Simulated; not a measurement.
# SiMo3C2: a trial structure relaxed, part 3 of 4

Aim: relax a trial structure of SiMo3C2 and see where it ends.

DFT PBE, scalar-relativistic, plane waves, PAW.

## (4) Another rough relaxation

The end of the coarse run is made exact in the group found at a tolerance of 0.06 Å and reduced to its primitive cell.

input.yaml

```yaml
crystal:
  lattice:
    - [4.6984702652, 0.0, 0.0]
    - [-2.3492351326, 4.0689946086, 0.0]
    - [0.0, 0.0, 6.2364438417]
  atoms:
    - { symbol: Si, position: [0.0, 0.0, 0.0] }
    - { symbol: Mo, position: [0.3459944654, 0.0, 0.5] }
    - { symbol: Mo, position: [0.0, 0.3459944654, 0.5] }
    - { symbol: Mo, position: [0.6540055346, 0.6540055346, 0.5] }
    - { symbol: C, position: [0.0, 0.0, 0.716341077] }
    - { symbol: C, position: [0.0, 0.0, 0.283658923] }
basis:
  ecutwfc: 420
kpoints:
  mp_grid: { grid: [6, 6, 4] }
hamiltonian:
  xc: pbe
scf:
  occupations: { method: gaussian, width: 0.1 }
  lower_state_search: "off"
output:
  forces: true
  stress: true
  eigenvalues: true
relax:
  adjacent_minimum: "off"
  f_tol: 0.04
  max_steps: 70
  cell: { stress_tol: 0.4 }
```

Run with:

```console
$ dft run input.yaml --threads 1 --pin off --max-ram 2560MiB --backend cpu --events-out ev --progress --plain --runs-dir out
```

Log:

```text
Warning: RAYON_NUM_THREADS=1 ignored (pool sized by the plan → 1); use --threads N
Engine: dft, aarch64-unknown-linux-gnu
Pseudopotentials: kind: paw
Pseudopotential: Si, paw, valence charge 4, recommended cutoff 420 eV (normal), Si.paw
Pseudopotential: Mo, paw, valence charge 14, recommended cutoff 420 eV (normal), Mo.paw
Pseudopotential: C, paw, valence charge 4, recommended cutoff 420 eV (normal), C.paw
Functional definition: PBE
  parameter kappa = 0.804
  parameter beta = 0.06672455060314922
  exchange = pbe_x(kappa = kappa, mu = beta*pi^2/3)
  correlation = pbe_c(beta = beta)
Crystal: 6 atoms, lattice volume = 119.229 Å³
Basis set: ecut = 420 eV, 2283 PW (Γ), exchange–correlation on 64×64×90 points (8 copies of the dense FFT grid, shifted against one another)
Bands: 33, of which v1, the nominal top of the filled ones, is band 27 counted from 1 (26 counted from 0)
Symmetry: 12 space group operations
Space group: P-62m (ITA 189), of the structure as read, at distance tolerance 4.9e-5 Å
k-points: 21 of 144 (time reversal used)
Non-local potential: Si, projectors of the file, l = 0: 2, l = 1: 2, l = 2: 2
Non-local potential: Mo, projectors of the file, l = 0: 3, l = 1: 2, l = 2: 2, l = 3: 1
Non-local potential: C, projectors of the file, l = 0: 2, l = 1: 2, l = 2: 1
PAW form: soft (Blöchl's): semilocal exchange-correlation on the pseudo side does not see the compensation charge
PAW one-centre angular grid: Si, 110 points (default); XC on 64 Gauss nodes
PAW one-centre angular grid: Mo, 590 points (default); XC on 64 Gauss nodes
PAW one-centre angular grid: C, 110 points (default); XC on 64 Gauss nodes
Initial density: superposition of atomic densities (neutral atoms: chi_scale 0, normalization atom), corrected by the library's trained network
Initial wavefunctions: pseudopotential atomic-orbital guess
Functional: x = pbe(κ = 0.804, μ = 0.2195149727645171), c = pbe(β = 0.06672455060314922)
SCF iter   1: F=—  HF=-15998.281209 eV  |F-HF|=—  |Δ(HF+E_count)|=         —  Δρ=8.35e-3  dr2=9.91e-2  ethr=1.77e-3  ⟨swp⟩=5.5  Hψ=2753  notcnv=0
preconditioner: auto → LDOS  [metal: Δε(μ)=0.060 eV  Ē_g=5.418 eV  σ=0.100 eV  W_gap=0.31  n_scr=22 (ndim 8)  ℏωp=18.6 eV  f_vac=0.118  D(μ)=5.88/eV (n_scr^D=52)  β→1.0]
SCF iter   2: F=—  HF=-15998.286215 eV  |F-HF|=—  |Δ(HF+E_count)|=   5.01e-3  Δρ=5.06e-3  dr2=4.04e-2  ethr=1.83e-4  ⟨swp⟩=3.0  Hψ=1544  notcnv=0  defer=18
SCF iter   3: F=—  HF=-15998.276121 eV  |F-HF|=—  |Δ(HF+E_count)|=   1.01e-2  Δρ=1.32e-3  dr2=3.89e-3  ethr=7.49e-5  ⟨swp⟩=2.0  Hψ=1142  notcnv=0  defer=18
SCF iter   4: F=—  HF=-15998.275806 eV  |F-HF|=—  |Δ(HF+E_count)|=   3.15e-4  Δρ=4.38e-4  dr2=2.63e-4  ethr=7.19e-6  ⟨swp⟩=2.2  Hψ=1152  notcnv=0  defer=18
SCF iter   5: F=—  HF=-15998.275816 eV  |F-HF|=—  |Δ(HF+E_count)|=   1.04e-5  Δρ=9.93e-5  dr2=2.04e-5  ethr=4.86e-7  ⟨swp⟩=3.0  Hψ=1254  notcnv=0  defer=18
SCF iter   6: F=—  HF=-15998.275830 eV  |F-HF|=—  |Δ(HF+E_count)|=   1.38e-5  Δρ=3.28e-5  dr2=1.43e-6  ethr=3.78e-8  ⟨swp⟩=2.0  Hψ=1002  notcnv=0  defer=13
SCF iter   7: F=—  HF=-15998.275830 eV  |F-HF|=—  |Δ(HF+E_count)|=   4.20e-8  Δρ=1.01e-5  dr2=1.77e-7  ethr=2.65e-9  ⟨swp⟩=2.0  Hψ=998  notcnv=0  defer=12
SCF iter   8: F=-15998.275830 eV  HF=-15998.275830 eV  |F-HF|=2.42e-9  |Δ(HF+E_count)|=   3.54e-8  Δρ=2.61e-6  dr2=8.04e-9  ethr=1.85e-10  ⟨swp⟩=8.3  Hψ=2559  notcnv=0
SCF 1 converged in 8 iterations: F = -15998.275830 eV  dr2 = 8.04e-9
relax step   1: F+E_penalty+E_count = -15998.27583013 eV  Δ(F+E_penalty+E_count) = +0.000e0 eV  max|allowed force component| = 2.676e-1 eV/Å  Δτ_max = 0.0000 Å  P = +0.214 GPa  Ω = 119.229 Å³  (8 SCF iters, dr2 threshold 1.00e-7 eV, accepted)
Crystal: 6 atoms, lattice volume = 119.295 Å³
Basis set: ecut = 420 eV, 2331 PW (Γ), exchange–correlation on 64×64×90 points (8 copies of the dense FFT grid, shifted against one another)
Initial density: handed on by an earlier stage of this run
Initial wavefunctions: those handed on with the density
iter 1 solved again at ethr=9.42e-6 eV; its pass at ethr=3.10e-3 eV (dr2=5.09e-3 eV) is discarded
SCF iter   1: F=—  HF=-15998.284937 eV  |F-HF|=—  |Δ(HF+E_count)|=         —  Δρ=1.60e-3  dr2=4.59e-3  ethr=9.42e-6  ⟨swp⟩=2.0  Hψ=4022  notcnv=0
preconditioner: auto → LDOS  [metal: Δε(μ)=0.043 eV  Ē_g=5.401 eV  σ=0.100 eV  W_gap=0.24  n_scr=22 (ndim 8)  ℏωp=18.6 eV  f_vac=0.130  D(μ)=5.37/eV (n_scr^D=40)  β→1.0]
SCF iter   2: F=—  HF=-15998.284404 eV  |F-HF|=—  |Δ(HF+E_count)|=   5.33e-4  Δρ=4.16e-4  dr2=3.66e-4  ethr=8.51e-6  ⟨swp⟩=2.0  Hψ=963  notcnv=0
SCF iter   3: F=—  HF=-15998.284376 eV  |F-HF|=—  |Δ(HF+E_count)|=   2.88e-5  Δρ=1.94e-4  dr2=7.03e-5  ethr=6.77e-7  ⟨swp⟩=2.0  Hψ=1094  notcnv=0
SCF iter   4: F=—  HF=-15998.284361 eV  |F-HF|=—  |Δ(HF+E_count)|=   1.42e-5  Δρ=4.51e-5  dr2=3.59e-6  ethr=1.30e-7  ⟨swp⟩=2.0  Hψ=1143  notcnv=0
SCF iter   5: F=-15998.284362 eV  HF=-15998.284362 eV  |F-HF|=1.02e-8  |Δ(HF+E_count)|=   3.61e-7  Δρ=1.26e-5  dr2=3.39e-7  ethr=1.11e-9  ⟨swp⟩=6.7  Hψ=3175  notcnv=0
SCF 2 converged in 5 iterations: F = -15998.284362 eV  dr2 = 3.39e-7
relax step   2: F+E_penalty+E_count = -15998.28436170 eV  Δ(F+E_penalty+E_count) = -8.532e-3 eV  max|allowed force component| = 1.346e-1 eV/Å  Δτ_max = 0.0139 Å  P = +0.307 GPa  Ω = 119.295 Å³  energy of the carried Pulay correction = -4.292e-5 eV  (5 SCF iters, dr2 threshold 6.00e-7 eV, accepted)
Crystal: 6 atoms, lattice volume = 119.960 Å³
Basis set: ecut = 420 eV, 2355 PW (Γ), exchange–correlation on 64×64×90 points (8 copies of the dense FFT grid, shifted against one another)
iter 1 solved again at ethr=5.85e-6 eV; its pass at ethr=3.10e-3 eV (dr2=3.16e-3 eV) is discarded
SCF iter   1: F=—  HF=-15998.285356 eV  |F-HF|=—  |Δ(HF+E_count)|=         —  Δρ=1.03e-3  dr2=3.13e-3  ethr=5.85e-6  ⟨swp⟩=2.1  Hψ=3368  notcnv=0
preconditioner: auto → LDOS  [metal: Δε(μ)=0.059 eV  Ē_g=5.379 eV  σ=0.100 eV  W_gap=0.32  n_scr=22 (ndim 8)  ℏωp=18.6 eV  f_vac=0.133  D(μ)=5.15/eV (n_scr^D=40)  β→1.0]
SCF iter   2: F=—  HF=-15998.285069 eV  |F-HF|=—  |Δ(HF+E_count)|=   2.87e-4  Δρ=6.44e-4  dr2=9.47e-4  ethr=5.80e-6  ⟨swp⟩=2.0  Hψ=1011  notcnv=0
SCF iter   3: F=—  HF=-15998.284869 eV  |F-HF|=—  |Δ(HF+E_count)|=   2.00e-4  Δρ=1.60e-4  dr2=5.21e-5  ethr=1.75e-6  ⟨swp⟩=2.0  Hψ=1009  notcnv=0
SCF iter   4: F=—  HF=-15998.284883 eV  |F-HF|=—  |Δ(HF+E_count)|=   1.43e-5  Δρ=2.68e-5  dr2=8.47e-7  ethr=9.64e-8  ⟨swp⟩=2.0  Hψ=984  notcnv=0
SCF iter   5: F=-15998.284884 eV  HF=-15998.284884 eV  |F-HF|=4.60e-8  |Δ(HF+E_count)|=   4.40e-7  Δρ=6.89e-6  dr2=4.71e-8  ethr=1.11e-9  ⟨swp⟩=6.0  Hψ=2824  notcnv=0
SCF 3 converged in 5 iterations: F = -15998.284884 eV  dr2 = 4.71e-8
relax step   3: F+E_penalty+E_count = -15998.28488383 eV  Δ(F+E_penalty+E_count) = -5.221e-4 eV  max|allowed force component| = 2.231e-2 eV/Å  Δτ_max = 0.0074 Å  P = -0.335 GPa  Ω = 119.960 Å³  energy of the carried Pulay correction = -4.697e-4 eV  (5 SCF iters, dr2 threshold 6.00e-7 eV, accepted)
Crystal: 6 atoms, lattice volume = 119.671 Å³
iter 1 solved again at ethr=7.83e-7 eV; its pass at ethr=3.10e-3 eV (dr2=4.23e-4 eV) is discarded
SCF iter   1: F=—  HF=-15998.285469 eV  |F-HF|=—  |Δ(HF+E_count)|=         —  Δρ=4.25e-4  dr2=4.12e-4  ethr=7.83e-7  ⟨swp⟩=2.4  Hψ=3364  notcnv=0
preconditioner: auto → LDOS  [metal: Δε(μ)=0.047 eV  Ē_g=5.397 eV  σ=0.100 eV  W_gap=0.25  n_scr=22 (ndim 8)  ℏωp=18.6 eV  f_vac=0.132  D(μ)=5.25/eV (n_scr^D=40)  β→1.0]
SCF iter   2: F=—  HF=-15998.285444 eV  |F-HF|=—  |Δ(HF+E_count)|=   2.53e-5  Δρ=3.55e-4  dr2=2.11e-4  ethr=7.62e-7  ⟨swp⟩=2.0  Hψ=1010  notcnv=0
SCF iter   3: F=—  HF=-15998.285401 eV  |F-HF|=—  |Δ(HF+E_count)|=   4.30e-5  Δρ=3.38e-5  dr2=3.01e-6  ethr=3.91e-7  ⟨swp⟩=2.0  Hψ=984  notcnv=0
SCF iter   4: F=-15998.285401 eV  HF=-15998.285401 eV  |F-HF|=4.20e-8  |Δ(HF+E_count)|=   4.20e-7  Δρ=1.03e-5  dr2=1.77e-7  ethr=8.51e-10  ⟨swp⟩=6.0  Hψ=3118  notcnv=0
SCF 4 converged in 4 iterations: F = -15998.285401 eV  dr2 = 1.77e-7
relax step   4: F+E_penalty+E_count = -15998.28540064 eV  Δ(F+E_penalty+E_count) = -5.168e-4 eV  max|allowed force component| = 1.644e-2 eV/Å  Δτ_max = 0.0001 Å  P = -0.021 GPa  Ω = 119.671 Å³  energy of the carried Pulay correction = -2.842e-4 eV  (4 SCF iters, dr2 threshold 4.59e-7 eV, accepted)
Initial wavefunctions: pseudopotential atomic-orbital guess (no wavefunctions were taken with the density)
iter 1 solved again at ethr=3.82e-7 eV; its pass at ethr=3.10e-3 eV (dr2=2.06e-4 eV) is discarded
SCF iter   1: F=—  HF=-15998.285493 eV  |F-HF|=—  |Δ(HF+E_count)|=         —  Δρ=5.10e-5  dr2=3.21e-7  ethr=3.82e-7  ⟨swp⟩=3.7  Hψ=4734  notcnv=0
preconditioner: auto → LDOS  [metal: Δε(μ)=0.048 eV  Ē_g=5.394 eV  σ=0.100 eV  W_gap=0.26  n_scr=22 (ndim 8)  ℏωp=18.6 eV  f_vac=0.132  D(μ)=5.24/eV (n_scr^D=40)  β→1.0]
SCF iter   2: F=—  HF=-15998.285601 eV  |F-HF|=—  |Δ(HF+E_count)|=   1.08e-4  Δρ=7.63e-6  dr2=8.64e-8  ethr=5.94e-10  ⟨swp⟩=3.1  Hψ=1488  notcnv=0
SCF iter   3: F=—  HF=-15998.285601 eV  |F-HF|=—  |Δ(HF+E_count)|=   4.25e-8  Δρ=3.65e-6  dr2=2.08e-8  ethr=1.60e-10  ⟨swp⟩=2.0  Hψ=1201  notcnv=0
SCF iter   4: F=-15998.285601 eV  HF=-15998.285601 eV  |F-HF|=1.50e-8  |Δ(HF+E_count)|=   5.62e-9  Δρ=1.42e-6  dr2=1.81e-9  ethr=7.11e-12  ⟨swp⟩=4.0  Hψ=3137  notcnv=0
SCF 5 converged in 4 iterations: F = -15998.285601 eV  dr2 = 1.81e-9
relax step   5: F+E_penalty+E_count = -15998.28560120 eV  Δ(F+E_penalty+E_count) = -2.006e-4 eV  max|allowed force component| = 1.597e-2 eV/Å  Δτ_max = 0.0000 Å  P = -0.019 GPa  Ω = 119.671 Å³  stress off target by 8.52e-2 GPa  SCF on the basis re-selected at this cell (its energy is not comparable with the rows above)  (4 SCF iters)
basis re-selected at this cell: Δ(F+E_penalty+E_count) = -2.006e-4 eV, ΔP = +0.002 GPa vs the last step (what re-selecting the basis moved, of the pressure what is left beyond the Pulay correction that the steps carried, after the strain that the cell walked since its last selection, with what the two solves' SCF thresholds leave and, on support functions, any second-order correction that the steps lacked; it is no measure of the basis error at this ecutwfc). This SCF's stress stands 8.52e-2 GPa from its target on what of the cell is left free (relax.cell.stress_tol is 4.00e-1 GPa) and its largest allowed force component is 1.60e-2 eV/Å (relax.f_tol is 4.00e-2 eV/Å): within both
SCF converged after 4 iterations
Free energy (F): -15998.285601 eV
Harris-Foulkes:  -15998.285601 eV  (|F-HF|=1.50e-8)
Internal energy: -15998.259411 eV  (E = F + TS)
E sigma→0 (E₀):  -15998.272506 eV
Entropy (-TS):   -0.026190 eV (-4.365 meV/atom)
Fermi energy:    9.327481 eV
--- Per-component energies (eV) ---
  E_band       = -617.169911
  E_kinetic    = 1537.815404
  E_local      = -6838.745759  (includes V_loc(G=0)·N_el)
  E_nonlocal   = 513.289851
  E_hartree    = 2732.317228
  E_xc         = -696.813965
  E_vxc        = -846.035937  (∫ρ·V_xc dr)
  E_paw        = -10315.211681  (= ΣΔE_a)
  E_vpaw       = -448.127101  (= ΣTr[D̂ρ^β])
  E_aug_tail   = 0.000135  (compensation charges beyond the density's cutoff)
  E_ewald      = -2930.910624
  E_smearing   = -0.026190  (= −TS)
  E_closure    = 0.000000  (closes the sum)
  Σ components = -15998.285601   (vs F -15998.285601, Δ=0.00e0)
--- Forces (eV/Å), atoms counted from 1 ---
  atom   1  Si    -0.00000000     0.00000000     0.00000000
  atom   2  Mo     0.00223861     0.00000000     0.00000000
  atom   3  Mo    -0.00111931     0.00193870     0.00000000
  atom   4  Mo    -0.00111931    -0.00193870     0.00000000
  atom   5  C     -0.00000000     0.00000000     0.01597299
  atom   6  C     -0.00000000     0.00000000    -0.01597299
  max |Σ_I F_I| component: 7.42e-17 eV/Å
--- Stress (GPa, compression-positive) ---
        0.013885      -0.000000       0.000000
        0.000000       0.013885       0.000000
        0.000000       0.000000      -0.085208
  P = ⅓ Tr σ = -0.0191 GPa (-0.191 kbar)
--- Band table (eV; the first three rows and the last of 21) ---
  k-point 0: bands = ["-51.6463", "-51.3509", "-51.3509", "-26.0257", "-25.9684", "-25.9684", "-25.9496", "-25.8201", "-25.5226", "-25.5226", "-24.8722", "-24.8722", "-3.2570", "-1.7891", "1.5075", "4.8353", "5.3281", "5.3281", "5.6401", "5.6948", "5.6948", "7.6999", "7.8868", "8.3666", "8.3825", "8.3825", "8.7190", "8.7190", "9.6160", "10.2380", "10.8604", "10.8604", "10.9260"]
  k-point 1: bands = ["-51.6463", "-51.3509", "-51.3509", "-26.0257", "-25.9684", "-25.9684", "-25.9496", "-25.8201", "-25.5226", "-25.5226", "-24.8722", "-24.8722", "-3.1440", "-2.0206", "1.9367", "4.1001", "5.1379", "5.1379", "5.8431", "5.9732", "5.9732", "7.6925", "8.1775", "8.3694", "8.3994", "8.3994", "8.8095", "8.8095", "9.9306", "9.9950", "10.1544", "10.1544", "11.3028"]
  k-point 2: bands = ["-51.6463", "-51.3509", "-51.3509", "-26.0257", "-25.9684", "-25.9684", "-25.9496", "-25.8201", "-25.5226", "-25.5226", "-24.8722", "-24.8722", "-2.9766", "-2.2916", "2.8615", "3.0071", "5.0299", "5.0299", "5.9268", "6.1769", "6.1769", "7.6851", "8.3721", "8.4160", "8.4160", "8.4922", "9.0503", "9.0503", "9.5258", "9.5258", "9.6370", "10.3593", "11.4873"]
  k-point 20: bands = ["-51.4642", "-51.4642", "-51.4245", "-26.0920", "-26.0523", "-26.0523", "-25.6245", "-25.6245", "-25.6202", "-25.1746", "-25.1746", "-25.0950", "-2.9623", "-2.0234", "2.7757", "3.2303", "4.6282", "4.6282", "5.1389", "5.1389", "6.6195", "6.6195", "7.6615", "7.6615", "7.9088", "9.6622", "9.6622", "10.0328", "10.0328", "10.0628", "11.0252", "11.1159", "11.8585"]
--- Relaxed structure (4 steps of the walk, 4 accepted, 1 SCFs on fresh bases) ---
  F+E_penalty+E_count = -15998.28560120 eV   max|allowed force component| = 1.597e-2 eV/Å   (the final SCF, on the basis selected at the relaxed cell)
  cell:  # Å, volume = 119.6708 Å³
    - [4.683388223865322, 0.0, 0.0]
    - [-2.341694111932661, 4.055933177652249, 0.0]
    - [0.0, 0.0, 6.299952848695963]
  atoms:
    - { symbol: Si, position: [4.5189798692011684e-20, -3.0239785514791326e-35, 0.0] }
    - { symbol: Mo, position: [0.3435075052819603, -1.5645802070696382e-34, 0.5] }
    - { symbol: Mo, position: [2.7755575615628914e-17, 0.34350750528196033, 0.5] }
    - { symbol: Mo, position: [0.6564924947180396, 0.6564924947180397, 0.5] }
    - { symbol: C, position: [4.518979869201178e-20, -6.573866416258984e-36, 0.71976618459624] }
    - { symbol: C, position: [4.518979869201178e-20, 1.3147732832517968e-36, 0.28023381540376013] }
```

Run time: 32 s. Hardware: 1 thread of Arm Neoverse V2, shared host; peak memory 0.37 GiB.

Step by step:

```csv
step,energy from step 1 (eV/cell),largest force component (eV/Å),pressure (GPa),volume (Å³)
1,0.0000,0.2676,0.21,119.23
2,-0.0085,0.1346,0.31,119.30
3,-0.0091,0.0223,-0.34,119.96
4,-0.0096,0.0164,-0.02,119.67
5,-0.0098,0.0160,-0.02,119.67
```

Step 1 is the start. Step 5 repeats the geometry before it on a plane-wave basis chosen anew for that cell, so its energy need not be comparable with the rows above.

|  | before | after | change |
| --- | --- | --- | --- |
| a (Å) | 4.698 | 4.683 | -0.3 % |
| b (Å) | 4.698 | 4.683 | -0.3 % |
| c (Å) | 6.236 | 6.300 | +1.0 % |
| volume (Å³/atom) | 19.87 | 19.95 | +0.4 % |
| shortest distance (Å) | 1.769 | 1.765 | -0.2 % |
| space group (0.01 Å) | P-62m | P-62m | same |

The run keeps the 12 symmetry operations of the start, so it could not have lowered the symmetry.

## (5) Spin check on a coarse mesh

input.yaml

```yaml
crystal:
  lattice:
    - [4.6833882239, 0.0, 0.0]
    - [-2.3416941119, 4.0559331777, 0.0]
    - [0.0, 0.0, 6.2999528487]
  atoms:
    - { symbol: Si, position: [0.0, 0.0, 0.0] }
    - { symbol: Mo, position: [0.3435075053, 0.0, 0.5], spin: 1.0 }
    - { symbol: Mo, position: [0.0, 0.3435075053, 0.5], spin: 1.0 }
    - { symbol: Mo, position: [0.6564924947, 0.6564924947, 0.5], spin: 1.0 }
    - { symbol: C, position: [0.0, 0.0, 0.7197661846] }
    - { symbol: C, position: [0.0, 0.0, 0.2802338154] }
basis:
  ecutwfc: 420
kpoints:
  mp_grid: { grid: [6, 6, 4] }
hamiltonian:
  xc: pbe
scf:
  occupations: { method: gaussian, width: 0.1 }
  lower_state_search: "off"
output:
  forces: true
  stress: true
  eigenvalues: true
  populations: true
magnetization:
  spin_polarized: true
```

Run with:

```console
$ dft run input.yaml --threads 1 --pin off --max-ram 2560MiB --backend cpu --events-out ev --progress --plain --runs-dir out
```

Log, cut to the lines that bear on the results:

```text
[...]
SCF converged after 18 iterations
Magnetization: 0.0000 μB (27.0000 up, 27.0000 down)
Absolute magnetization: 0.0000 μB (∫|ρ↑−ρ↓|, with the PAW one-centre terms)
Spin contamination: 0.0000 ħ² per cell (⟨S²⟩ above its minimum at these occupations)
[...]
       -0.000000      -0.000000      -0.085054
  P = ⅓ Tr σ = -0.0191 GPa (-0.191 kbar)
--- Band table (eV; the first three rows and the last of 42) ---
[...]
--- Löwdin populations: 6 sites ---
  site symbol       q [e]    m [muB]
     0     Si      3.2406     0.0000
     1     Mo     13.6823    -0.0000
     2     Mo     13.6823    -0.0000
     3     Mo     13.6823    -0.0000
     4      C      4.7140    -0.0000
     5      C      4.7140    -0.0000
  spilling = 0.005268 (of n_electrons = 54.000000)
```

Wall time 28 s (1 thread of Arm Neoverse V2, shared host); peak memory 0.41 GiB.

By site:

```
atom  Löwdin electrons
 Si1              3.24
 Mo2             13.68
 Mo3             13.68
 Mo4             13.68
  C5              4.71
  C6              4.71
```

The Löwdin counts miss 0.28 of the 54 electrons, which the atomic orbitals do not span, so they are no charges.

The same cell is solved with trial moments on Mo. The largest site moment that stays is 0.00 μB and the cell's total 0.00 μB. The workflow keeps spin only above 0.25 μB on a site, so the next run goes without spin.

(Part 3 of 4 ends here.)
